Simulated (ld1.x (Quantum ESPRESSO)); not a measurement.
# A PAW potential for indium, from input to tests

Do these settings give a usable potential? It is generated, then checked for transferability, scattering, ghosts and hardness.

Program: ld1.x (Quantum ESPRESSO) 7.5. Reference atom: PBEsol, scalar-relativistic, spherical and spin-unpolarised. All values are calculated.

**1. The atom and the settings**

The settings as typed:

```json
{
  "element": "indium (In, Z = 49)",
  "type": "PAW",
  "frozen core": "[Ar] 3d10",
  "valence charge": "21",
  "reference configuration": "4s2 4p6 4d10 5s2 5p1",
  "partial waves": "4s (bound): rcut 1.30, rcutus 1.60 bohr; 5s (bound): rcut 1.30, rcutus 1.60 bohr; 4p (bound): rcut 1.50, rcutus 1.65 bohr; 5p (bound): rcut 1.50, rcutus 1.65 bohr; 4d (bound): rcut 1.10, rcutus 1.30 bohr; 4d channel at -0.6 Ry: rcut 1.10, rcutus 1.30 bohr",
  "local potential": "all-electron potential smoothed inside 1.15 bohr (lloc = -1)",
  "core correction": "Bessel-smoothed model core, default radius (core density twice the valence density)",
  "augmentation charge": "BESSEL, radius 0.85 bohr"
}
```

The nodes and maxima of the atom's own shells, from an earlier all-electron run, set the scale for the radii.

All-electron outer shells of the reference configuration (PBEsol, scalar-relativistic, ld1.x):

| shell | level (eV) | outermost node (bohr) | outermost maximum (bohr) |
| --- | --- | --- | --- |
| 3p | -648.82 | 0.14 | 0.31 |
| 3d | -432.69 | – | 0.26 |
| 4s | -119.51 | 0.41 | 0.77 |
| 4p | -78.02 | 0.42 | 0.82 |
| 4d | -18.59 | 0.40 | 0.94 |
| 5s | -8.25 | 1.02 | 2.16 |
| 5p | -2.52 | 1.14 | 2.85 |

**2. Generation**

File In.in:

```
 &input
   title='In', zed=49., rel=1, dft='PBESOL', iswitch=3,
   config='[Kr] 4d10 5s2 5p1',
   nld=3, rlderiv=1.80, eminld=-11.0, emaxld=5.0, deld=0.04
 /
 &inputp
   pseudotype=3, lpaw=.true., tm=.true., lloc=-1, rcloc=1.15,
   nlcc=.true., new_core_ps=.true.,
   which_augfun='BESSEL', rmatch_augfun=0.85,
   file_pseudopw='In.UPF', file_wfcaegen='ae.wfc', file_wfcncgen='nc.wfc', file_beta='beta', file_chi='chi', file_wfcusgen='us.wfc'
 /
6
4S  1  0   2.00   0.00  1.30  1.60  0.0
5S  2  0   2.00   0.00  1.30  1.60  0.0
4P  2  1   6.00   0.00  1.50  1.65  0.0
5P  3  1   1.00   0.00  1.50  1.65  0.0
4D  3  2  10.00   0.00  1.10  1.30  0.0
4D  3  2   0.00  -0.60  1.10  1.30  0.0
 &test
   configts(1)='4s2 4p6 4d10 5s2 5p1'
 /
```

The run is started by

```
$ ld1.x < In.in > In.out
```

What the program wrote to In.out (without the banner and most projector matrices):

```text
     Program LD1 v.7.5
     --------------------------- All-electron run ----------------------------

     In
     scalar relativistic calculation

     atomic number is 49.00
     dft =PBESOL   lsd =0 sic =0 latt =0  beta=0.20 tr2=1.0E-14
     Exchange-correlation= PBESOL
                           (   1   4  10   8   0   0   0)
     mesh =1241 r(mesh) = 100.30140 a.u. xmin = -7.00 dx = 0.01250
     1 Ry =  13.60569312 eV, c = 137.03599908

     n l     nl                  e(Ry)          e(Ha)          e(eV)
     1 0     1S 1( 2.00)     -2038.8152     -1019.4076    -27739.4935
     2 0     2S 1( 2.00)      -305.2883      -152.6441     -4153.6584
     2 1     2P 1( 6.00)      -274.0597      -137.0298     -3728.7720
     3 0     3S 1( 2.00)       -57.9122       -28.9561      -787.9358
     3 1     3P 1( 6.00)       -47.6874       -23.8437      -648.8199
     4 0     4S 1( 2.00)        -8.7835        -4.3917      -119.5056
     4 1     4P 1( 6.00)        -5.7343        -2.8671       -78.0186
     3 2     3D 1(10.00)       -31.8022       -15.9011      -432.6907
     4 2     4D 1(10.00)        -1.3664        -0.6832       -18.5910
     5 0     5S 1( 2.00)        -0.6067        -0.3034        -8.2552
     5 1     5P 1( 1.00)        -0.1851        -0.0926        -2.5184

     final scf error:  8.1E-15 reached in  27 iterations

     Etot =  -11757.921599 Ry,   -5878.960800 Ha, -159974.673041 eV

     Ekin =   12254.582321 Ry,    6127.291161 Ha,  166732.086414 eV
     Encl =  -28435.918271 Ry,  -14217.959136 Ha, -386890.377672 eV
     Eh   =    4736.999629 Ry,    2368.499814 Ha,   64450.163273 eV
     Exc  =    -313.585278 Ry,    -156.792639 Ha,   -4266.545055 eV

     normalization and overlap integrals

     s(1S/1S) =  1.000000  <r> =   0.0297  <r2> =    0.0012  r(max) =   0.0192
     s(2S/2S) =  1.000000  <r> =   0.1286  <r2> =    0.0195  r(max) =   0.1090
     s(2P/2P) =  1.000000  <r> =   0.1122  <r2> =    0.0154  r(max) =   0.0870
     s(3S/3S) =  1.000000  <r> =   0.3488  <r2> =    0.1392  r(max) =   0.3153
     s(3P/3P) =  1.000000  <r> =   0.3473  <r2> =    0.1400  r(max) =   0.3075
     s(4S/4S) =  1.000000  <r> =   0.8479  <r2> =    0.8144  r(max) =   0.7658
     s(4P/4P) =  1.000000  <r> =   0.9219  <r2> =    0.9730  r(max) =   0.8152
     s(3D/3D) =  1.000000  <r> =   0.3245  <r2> =    0.1251  r(max) =   0.2581
     s(4D/4D) =  1.000000  <r> =   1.1839  <r2> =    1.6866  r(max) =   0.9354
     s(5S/5S) =  1.000000  <r> =   2.6031  <r2> =    7.7877  r(max) =   2.1612
     s(5P/5P) =  1.000000  <r> =   3.7012  <r2> =   16.2566  r(max) =   2.8453

     ------------------------ End of All-electron run ------------------------

     --------------------- Generating PAW atomic setup --------------------

      Generating local potential from pseudized AE potential:
      Matching radius rcloc =   1.1500

      Local pseudo, rcloc= 1.142 Estimated cut-off energy=    19.25 Ry

      Computing core charge for nlcc:

       r > 0.55 : true rho core
      Core charge pseudized with two Bessel functions
      Integrated core pseudo-charge :  18.01
      Wfc-us  4S rcutus= 1.581  Estimated cut-off energy=    22.90 Ry
      Wfc-us  5S rcutus= 1.581  Estimated cut-off energy=    46.71 Ry
      Wfc-us  4P rcutus= 1.662  Estimated cut-off energy=    31.66 Ry
      Wfc-us  5P rcutus= 1.662  Estimated cut-off energy=    59.30 Ry
      Wfc-us  4D rcutus= 1.295  Estimated cut-off energy=    68.82 Ry
      Wfc-us  4D rcutus= 1.295  Estimated cut-off energy=    71.58 Ry

     Required augmentation: BESSEL   radius:    0.850000
     Suggested rho cutoff for augmentation: 135.18 Ry

     Estimated PAW energy = -652.794585 Ryd

     The PAW screened D coefficients
    11.45389    11.54703     0.00000     0.00000     0.00000     0.00000
    11.54703     8.27329     0.00000     0.00000     0.00000     0.00000
     0.00000     0.00000    -0.74070     2.74898     0.00000     0.00000
     0.00000     0.00000     2.74898     1.82857     0.00000     0.00000
     0.00000     0.00000     0.00000     0.00000     0.10321     0.07374
     0.00000     0.00000     0.00000     0.00000     0.07374     0.05448

     The PAW descreened D coefficients (US)
     6.76623    -1.96108     0.00000     0.00000     0.00000     0.00000
    -1.96108    -3.34284     0.00000     0.00000     0.00000     0.00000
     0.00000     0.00000    11.63380    -3.39596     0.00000     0.00000
     0.00000     0.00000    -3.39596    -4.72218     0.00000     0.00000
     0.00000     0.00000     0.00000     0.00000     2.03254     1.40583
     0.00000     0.00000     0.00000     0.00000     1.40583     0.96935

     ------------------- End of pseudopotential generation -------------------

     [... the all-electron block is printed once more ...]


     Computing logarithmic derivative in   1.80300
     Computing logarithmic derivative in   1.80300
     Computing the partial wave expansion
     R is outside the sphere for l=    0 j= 0.00
     R is outside the sphere for l=    0 j= 0.00
     R is outside the sphere for l=    1 j= 0.00
     R is outside the sphere for l=    1 j= 0.00
     R is outside the sphere for l=    2 j= 0.00
     R is outside the sphere for l=    2 j= 0.00

     ---------------------- Testing the pseudopotential ----------------------

     In
     scalar relativistic calculation

     atomic number is 49.00   valence charge is 21.00
     dft = SLA  PW   PSX  PSC   lsd =0 sic =0 latt =0  beta=0.20 tr2=1.0E-14
     mesh =1241 r(mesh) = 100.30140 xmin = -7.00 dx = 0.01250

     n l     nl             e AE (Ry)        e PS (Ry)    De AE-PS (Ry)
     1 0     4S   1( 2.00)       -8.78350       -8.78343       -0.00007
     2 1     4P   1( 6.00)       -5.73426       -5.73421       -0.00006
     3 2     4D   1(10.00)       -1.36641       -1.36638       -0.00004
     2 0     5S   1( 2.00)       -0.60675       -0.60674       -0.00001
     3 1     5P   1( 1.00)       -0.18510       -0.18509       -0.00001

     eps = 1.9E-15  iter = 13

     Etot =  -11757.921599 Ry,   -5878.960800 Ha, -159974.673041 eV
     Etotps =  -652.794683 Ry,    -326.397342 Ha,   -8881.724131 eV

     Ekin =     501.195068 Ry,     250.597534 Ha,    6819.106292 eV
     Encl =   -1164.740083 Ry,    -582.370042 Ha,  -15847.096141 eV
     Ehrt =     324.335635 Ry,     162.167817 Ha,    4412.811112 eV
     Ecxc =    -313.585303 Ry,    -156.792651 Ha,   -4266.545394 eV
     (Ecc =     -92.694789 Ry,     -46.347395 Ha,   -1261.176855 eV)

     ---------------------- End of pseudopotential test ----------------------
```

It took 2.7 s on 1 thread of Neoverse-V1, shared host. This counts the later configuration tests of the new file too.

All-electron and pseudo partial waves u(r) = r·R(r), from the program's wave files:

| r (bohr) | 5p AE | 5p PS | 5s AE | 5s PS |
| --- | --- | --- | --- | --- |
| 0.082 | 0.0833 | 0.0251 | 0.1392 | 0.2428 |
| 0.165 | -0.0632 | 0.0974 | -0.0548 | 0.4686 |
| 0.248 | -0.1382 | 0.2054 | -0.2076 | 0.6565 |
| 0.330 | -0.0928 | 0.3304 | -0.1424 | 0.7913 |
| 0.413 | 0.0082 | 0.4557 | 0.0259 | 0.8680 |
| 0.495 | 0.1075 | 0.5597 | 0.1858 | 0.8825 |
| 0.578 | 0.1800 | 0.6293 | 0.2897 | 0.8388 |
| 0.660 | 0.2164 | 0.6535 | 0.3252 | 0.7466 |
| 0.742 | 0.2205 | 0.6308 | 0.3029 | 0.6173 |
| 0.825 | 0.1986 | 0.5644 | 0.2380 | 0.4628 |
| 0.908 | 0.1582 | 0.4640 | 0.1465 | 0.2985 |
| 0.990 | 0.1068 | 0.3444 | 0.0433 | 0.1387 |
| 1.072 | 0.0493 | 0.2182 | -0.0630 | -0.0097 |
| 1.155 | -0.0113 | 0.0957 | -0.1673 | -0.1425 |
| 1.238 | -0.0716 | -0.0127 | -0.2642 | -0.2556 |
| 1.320 | -0.1289 | -0.1020 | -0.3502 | -0.3488 |
| 1.402 | -0.1831 | -0.1739 | -0.4257 | -0.4262 |
| 1.485 | -0.2339 | -0.2322 | -0.4912 | -0.4914 |
| 1.568 | -0.2804 | -0.2804 | -0.5459 | -0.5459 |
| 1.650 | -0.3221 | -0.3221 | -0.5901 | -0.5901 |
| 1.733 | -0.3599 | -0.3599 | -0.6256 | -0.6256 |
| 1.815 | -0.3931 | -0.3931 | -0.6526 | -0.6526 |
| 1.898 | -0.4228 | -0.4228 | -0.6724 | -0.6724 |
| 1.980 | -0.4485 | -0.4485 | -0.6856 | -0.6856 |
| 2.062 | -0.4707 | -0.4707 | -0.6931 | -0.6931 |
| 2.145 | -0.4900 | -0.4900 | -0.6957 | -0.6957 |

**3. Configuration tests**

File In.test.in:

```
 &input
   title='In', zed=49., rel=1, dft='PBESOL', iswitch=2,
   config='[Kr] 4d10 5s2 5p1'
 /
 &test
   file_pseudo='In.UPF', nconf=8,
   configts(1)='4s2 4p6 4d10 5s2 5p1',
   configts(2)='4s2 4p6 4d10 5s2 5p0',
   configts(3)='4s2 4p6 4d10 5s1 5p0',
   configts(4)='4s2 4p6 4d10 5s0 5p0',
   configts(5)='4s2 4p5 4d10 5s2 5p1',
   configts(6)='4s2 4p6 4d10 5s0 5p3',
   configts(7)='4s2 4p6 4d10 5s2 5p0.5',
   configts(8)='4s2 4p6 4d10 5s1 5p2'
 /
```

The run is started by

```
$ ld1.x < In.test.in > In.test.out
```

In.test.out, the pseudopotential blocks:

```text
     ---------------------- Testing the pseudopotential ----------------------

     In
     scalar relativistic calculation

     atomic number is 49.00   valence charge is 21.00
     dft =SLA  PW   PSX  PSC   lsd =0 sic =0 latt =0  beta=0.20 tr2=1.0E-14
     mesh =1241 r(mesh) = 100.30140 xmin = -7.00 dx = 0.01250

     n l     nl             e AE (Ry)        e PS (Ry)    De AE-PS (Ry)
     1 0     4S   1( 2.00)       -8.78350       -8.78343       -0.00007
     2 1     4P   1( 6.00)       -5.73426       -5.73421       -0.00006
     3 2     4D   1(10.00)       -1.36641       -1.36638       -0.00004
     2 0     5S   1( 2.00)       -0.60675       -0.60674       -0.00001
     3 1     5P   1( 1.00)       -0.18510       -0.18509       -0.00001

     eps = 2.0E-15  iter = 13

     Etot =  -11757.921599 Ry,   -5878.960800 Ha, -159974.673041 eV
     Etotps =  -652.794683 Ry,    -326.397342 Ha,   -8881.724131 eV

     Ekin =     501.195068 Ry,     250.597534 Ha,    6819.106292 eV
     Encl =   -1164.740083 Ry,    -582.370042 Ha,  -15847.096141 eV
     Ehrt =     324.335635 Ry,     162.167817 Ha,    4412.811112 eV
     Ecxc =    -313.585303 Ry,    -156.792651 Ha,   -4266.545394 eV
     (Ecc =     -92.694789 Ry,     -46.347395 Ha,   -1261.176855 eV)

     ---------------------- End of pseudopotential test ----------------------

     ---------------------- Testing the pseudopotential ----------------------

     In
     [...]
     n l     nl             e AE (Ry)        e PS (Ry)    De AE-PS (Ry)
     1 0     4S   1( 2.00)       -9.33442       -9.34350        0.00908  !
     2 1     4P   1( 6.00)       -6.28550       -6.29800        0.01249  !
     3 2     4D   1(10.00)       -1.91630       -1.91963        0.00333
     2 0     5S   1( 2.00)       -1.10129       -1.10057       -0.00073
     3 1     5P   1( 0.00)       -0.61861       -0.61428       -0.00433

     eps = 3.3E-15  iter = 22

     Etot =  -11757.527606 Ry,   -5878.763803 Ha, -159969.312486 eV
     Etotps =  -652.401975 Ry,    -326.200987 Ha,   -8876.381061 eV
     dEtot_ae =       0.393994 Ry
     dEtot_ps =       0.392708 Ry,   Delta E=       0.001285 Ry

     [...]
     ---------------------- End of pseudopotential test ----------------------

     ---------------------- Testing the pseudopotential ----------------------

     In
     [...]
     n l     nl             e AE (Ry)        e PS (Ry)    De AE-PS (Ry)
     1 0     4S   1( 2.00)      -10.11342      -10.12348        0.01006  !
     2 1     4P   1( 6.00)       -7.06445       -7.07827        0.01382  !
     3 2     4D   1(10.00)       -2.68521       -2.68913        0.00392
     2 0     5S   1( 1.00)       -1.74067       -1.74012       -0.00055
     3 1     5P   1( 0.00)       -1.18630       -1.18021       -0.00609  !

     eps = 6.0E-15  iter = 21

     Etot =  -11756.110718 Ry,   -5878.055359 Ha, -159950.034744 eV
     Etotps =  -650.985500 Ry,    -325.492750 Ha,   -8857.108940 eV
     dEtot_ae =       1.810881 Ry
     dEtot_ps =       1.809183 Ry,   Delta E=       0.001698 Ry

     [...]
     ---------------------- End of pseudopotential test ----------------------

     ---------------------- Testing the pseudopotential ----------------------

     In
     [...]
     n l     nl             e AE (Ry)        e PS (Ry)    De AE-PS (Ry)
     1 0     4S   1( 2.00)      -10.96246      -10.97194        0.00947  !
     2 1     4P   1( 6.00)       -7.91259       -7.92548        0.01289  !
     3 2     4D   1(10.00)       -3.51844       -3.52272        0.00428
     2 0     5S   1( 0.00)       -2.42095       -2.42158        0.00063
     3 1     5P   1( 0.00)       -1.79888       -1.79350       -0.00538  !

     eps = 4.3E-15  iter = 16

     Etot =  -11754.033226 Ry,   -5877.016613 Ha, -159921.769025 eV
     Etotps =  -648.907684 Ry,    -324.453842 Ha,   -8828.838815 eV
     dEtot_ae =       3.888373 Ry
     dEtot_ps =       3.886999 Ry,   Delta E=       0.001374 Ry

     [...]
     ---------------------- End of pseudopotential test ----------------------
```

4 tests gave no usable energy difference (4s2 4p5 4d10 5s2 5p1; 4s2 4p6 4d10 5s0 5p3; 4s2 4p6 4d10 5s2 5p0.5; 4s2 4p6 4d10 5s1 5p2); the test run stopped with "negative rho".

Excitation and ionisation energies from 4s2 4p6 4d10 5s2 5p1, with the error of the potential. The frozen-core shift comes from a second all-electron run, not shown, with the core orbitals held at their reference shape; it is that run's ΔE less the relaxed one.

| valence configuration | charge | ΔE all-electron (eV) | error AE − PS (meV) | frozen-core shift (meV) |
| --- | --- | --- | --- | --- |
| 4s2 4p6 4d10 5s2 5p0 | +1 | 5.361 | +17 | +1.1 |
| 4s2 4p6 4d10 5s1 5p0 | +2 | 24.638 | +23 | +4.0 |
| 4s2 4p6 4d10 5s0 5p0 | +3 | 52.904 | +19 | +8.2 |

**4. Scattering by logarithmic derivatives**

Taken from the files of the generation run. The phase is arctan(r·u′/u) with u = r·R, unwrapped, with energies in Ry. A pole is an energy at which the radial function vanishes at the test radius. The pseudo phase is shifted by a multiple of π to meet the all-electron one at the reference energy. Levels narrower than the energy grid can be missing from the poles. Left out: p, where the overlap operator is not positive , so their phases aren't trusted. The last column is the largest difference on the grid between −1 and +1 Ry.

```tsv
channel	radius (bohr)	reference (Ry)	poles AE	poles PS	window around the reference with phases within 0.05 rad (Ry)	largest difference near zero (rad)
s	1.80	-0.61	-8.62	-8.62	the whole range	0.001
d	1.80	-1.37	-0.45	-0.45	below 4.8	0.000
```

Phases (rad) along the scan:

```csv
E (Ry),s AE,s PS,d AE,d PS
-11.00,1.362,1.362,1.399,1.399
-10.52,1.348,1.348,1.394,1.394
-10.04,1.325,1.325,1.390,1.390
-9.56,1.276,1.276,1.385,1.385
-9.08,0.965,0.965,1.379,1.379
-8.60,-1.585,-1.585,1.373,1.373
-8.12,-1.704,-1.704,1.367,1.366
-7.64,-1.742,-1.742,1.359,1.359
-7.16,-1.764,-1.764,1.351,1.351
-6.68,-1.781,-1.781,1.341,1.341
-6.20,-1.798,-1.798,1.329,1.329
-5.72,-1.814,-1.814,1.316,1.316
-5.24,-1.831,-1.831,1.300,1.300
-4.76,-1.850,-1.850,1.280,1.280
-4.28,-1.871,-1.872,1.253,1.253
-3.80,-1.897,-1.897,1.217,1.216
-3.32,-1.928,-1.928,1.161,1.161
-2.84,-1.966,-1.966,1.064,1.064
-2.36,-2.015,-2.015,0.846,0.846
-1.88,-2.080,-2.080,0.120,0.120
-1.40,-2.172,-2.172,-1.047,-1.047
-0.92,-2.307,-2.307,-1.429,-1.429
-0.44,-2.516,-2.516,-1.574,-1.574
0.04,-2.843,-2.844,-1.654,-1.654
0.52,-3.290,-3.291,-1.710,-1.710
1.00,-3.723,-3.724,-1.756,-1.757
1.48,-4.030,-4.031,-1.800,-1.801
1.96,-4.224,-4.226,-1.846,-1.847
2.44,-4.351,-4.353,-1.898,-1.900
2.92,-4.438,-4.439,-1.962,-1.965
3.40,-4.501,-4.503,-2.046,-2.051
3.88,-4.549,-4.551,-2.166,-2.177
4.36,-4.586,-4.589,-2.349,-2.373
4.84,-4.617,-4.620,-2.646,-2.697
```

**5. Cutoff and ghost test in a Bessel basis**

This step uses the generator's waves and projectors in a separate script. Basis: spherical Bessel functions vanishing at 20 bohr, q² up to the cutoff; potential fixed at the reference.

No cutoffs are read. The overlap operator is not positive in p (lowest eigenvalue -0.269), so the test is not defined there. The ghost test is not conclusive.

**6. Results**

| quantity | value |
| --- | --- |
| cutoffs | not determined |
| bound ghosts | not determined |
| largest test error (AE − PS) | +23 meV, for 4s2 4p6 4d10 5s1 5p0 (4 tests unsolved) |
| largest phase difference near zero energy, channels read | 0.001 rad |
| lowest eigenvalue of the overlap (Bessel basis) | -0.269 (p) |

The overlap operator is not positive definite in p, so a plane-wave run would break down once the basis is large enough. The worst unpolarised test, 4s2 4p6 4d10 5s1 5p0, is off by 23 meV on 24.6 eV; by total energies transferability rates as good where solved. Freezing the core alone would shift it much less, so the error comes from the pseudisation. The test run broke off, so the later configurations were never tried; the verdict rests on few tests. No cutoffs are read. Ghosts could not be judged. Near zero energy the phases of the channels with partial waves that could be evaluated agree within 0.001 rad. These are tests on the free atom; a crystal test is still owed.
